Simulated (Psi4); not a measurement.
**InHClF (SMILES [F][InH][Cl]): HF/def2-QZVP (density fitting, core potential, sweep point 5)**

What is the vertical singlet–triplet gap of InHClF at HF/def2-QZVP (density fitting, core potential, sweep point 5)? 

Program for the calculation: Psi4 1.11.

## 1. The structure to begin with

InHClF has 4 atoms, charge 0, and is taken as a singlet. As SMILES, `[F][InH][Cl]`. The shape is that of a PBE0-D4/def2-TZVP optimisation.

Bond lengths: F1–In2 1.939 Å, In2–Cl3 2.305 Å, In2–H4 1.688 Å. Angles: F1–In2–Cl3 109.3°, F1–In2–H4 121.8°, Cl3–In2–H4 128.9°.

## 2. A single-point energy at HF/def2-QZVP (density fitting, core potential, sweep point 5)

Contents of clfhin.inp:

```
memory 1.6 GB

molecule mol {
  0 1
  F     -1.569200    -0.190500     0.987800
  In    -0.021100     0.130300    -0.135600
  Cl     1.671100    -1.313100     0.468200
  H     -0.025300     1.312800    -1.340700
  symmetry c1
}

set {
  basis def2-QZVP
  reference rhf
  puream true
  scf_type df
}

result = energy("hf")
print_variables()
```

The run is started by

```console
$ psi4 clfhin.inp clfhin.out -n 1
```

clfhin.out:

```text
[...]
    !!!  WARNING: ECP capability is in beta. Please check occupations closely.  !!!
[...]
  Running in c1 symmetry.
[...]
  Nuclear repulsion =  167.456036724742745
[...]
  Multiplicity = 1
[...]
  Nalpha       = 24
  Nbeta        = 24
[...]
    Number of basis functions: 239
[...]
   @DF-RHF iter   1:  -748.77531404331376   -1.57205e+00   2.45503e-03 ADIIS/DIIS
[...]
   @DF-RHF iter   8:  -748.88635857357713   -1.45355e-07   3.44854e-07 DIIS
[...]
    Orbital Energies [Eh]
    ---------------------
    Doubly Occupied:
       1A   -104.822301     2A    -26.221795     3A    -10.547970
       4A     -8.014699     5A     -8.013733     6A     -8.013629
       7A     -5.435452     8A     -3.697964     9A     -3.690569
      10A     -3.688597    11A     -1.497913    12A     -1.114854
      13A     -1.082476    14A     -1.081651    15A     -1.079356
      16A     -1.076353    17A     -1.032750    18A     -0.628738
      19A     -0.588431    20A     -0.582883    21A     -0.533543
      22A     -0.479391    23A     -0.464553    24A     -0.455444
[...]
  @DF-RHF Final Energy:  -748.88635857357713
   => Energetics <=
    Nuclear Repulsion Energy =            167.4560367247427450
    One-Electron Energy =               -1444.9946804973437793
    Two-Electron Energy =                 528.6522851990239360
    Total Energy =                       -748.8863585735771267
[...]
 Multipole Moments:
 ------------------------------------------------------------------------------------
     Multipole            Electronic (a.u.)      Nuclear  (a.u.)        Total (a.u.)
 ------------------------------------------------------------------------------------
 L = 1.  Multiply by 2.5417464519 to convert [e a0] to [Debye]
 Dipole X            :        -11.8856152           12.1355868            0.2499717
 Dipole Y            :         20.8333080          -20.0226066            0.8107014
 Dipole Z            :        -15.1611252           14.2048263           -0.9562989
 Magnitude           :                                                    1.2783702
[...]
```

It took 5.1 s on 1 thread of Intel Xeon Platinum 8559C (Emerald Rapids), shared host; peak memory 0.45 GiB.

## 3. The triplet at the same level

Contents of calc.dat:

```
memory 1600 mb

molecule mol {
  0 3
  F     -1.569200    -0.190500     0.987800
  In    -0.021100     0.130300    -0.135600
  Cl     1.671100    -1.313100     0.468200
  H     -0.025300     1.312800    -1.340700
  units angstrom
  symmetry c1
}

set reference uhf
set puream true
set scf_type df
set maxiter 150

energy('hf/def2-QZVP')
print_variables()
```

The run is started by

```console
$ psi4 -i calc.dat -o calc.out -n 1
```

calc.out:

```text
[...]
    !!!  WARNING: ECP capability is in beta. Please check occupations closely.  !!!
[...]
  Running in c1 symmetry.
[...]
  Nuclear repulsion =  167.456036724742745
[...]
  Multiplicity = 3
[...]
  Nalpha       = 25
  Nbeta        = 23
[...]
    Number of basis functions: 239
[...]
   @DF-UHF iter   1:  -748.49299557662857   -1.28973e+00   2.69059e-03 ADIIS/DIIS
[...]
   @DF-UHF iter  18:  -748.66225379480261    7.90646e-07   8.50229e-07 DIIS
[...]
   @S^2 Observed:                2.013646157E+00
[...]
    Orbital Energies [Eh]
    ---------------------
    Alpha Occupied:
       1A   -104.817736     2A    -26.212465     3A    -10.544369
       4A     -8.016597     5A     -8.008713     6A     -8.008241
       7A     -5.440090     8A     -3.698973     9A     -3.695032
      10A     -3.687065    11A     -1.497673    12A     -1.123278
      13A     -1.105780    14A     -1.083120    15A     -1.076032
      16A     -1.076018    17A     -1.041985    18A     -0.729011
      19A     -0.618797    20A     -0.578842    21A     -0.571484
      22A     -0.528424    23A     -0.461188    24A     -0.459821
      25A     -0.232352
    Alpha Virtual:
[...]
  @DF-UHF Final Energy:  -748.66225379480261
   => Energetics <=
    Nuclear Repulsion Energy =            167.4560367247427450
    One-Electron Energy =               -1444.8906612044843314
    Two-Electron Energy =                 528.7723706849390055
    Total Energy =                       -748.6622537948026093
  UHF NO Occupations:
  HONO-2 :   23  A 1.9958359
  HONO-1 :   24  A 1.0000000
[...]
 Multipole Moments:
 ------------------------------------------------------------------------------------
     Multipole            Electronic (a.u.)      Nuclear  (a.u.)        Total (a.u.)
 ------------------------------------------------------------------------------------
 L = 1.  Multiply by 2.5417464519 to convert [e a0] to [Debye]
 Dipole X            :        -11.9009054           12.1355868            0.2346815
 Dipole Y            :         21.3863234          -20.0226066            1.3637168
 Dipole Z            :        -15.7175721           14.2048263           -1.5127459
 Magnitude           :                                                    2.0501705
[...]
```

It took 7.2 s on 1 thread of Intel Xeon Platinum 8559C (Emerald Rapids), shared host; peak memory 0.45 GiB.

## 4. What came out

At HF/def2-QZVP (density fitting, core potential, sweep point 5):

```
                                        quantity          value
                           singlet: total energy  -748.88636 Eh
                          singlet: dipole moment         3.25 D
                            singlet: HOMO energy      -12.39 eV
                            singlet: LUMO energy        0.45 eV
                          singlet: HOMO–LUMO gap       12.85 eV
                           triplet: total energy  -748.66225 Eh
                          triplet: dipole moment         5.21 D
     triplet: HOMO energy (highest over α and β)       -6.32 eV
      triplet: LUMO energy (lowest over α and β)       -3.76 eV
                                   triplet: ⟨S²⟩          2.014
vertical energy of the triplet above the singlet       6.098 eV
```

At this shape the triplet lies 6.10 eV (588 kJ/mol) above the singlet.
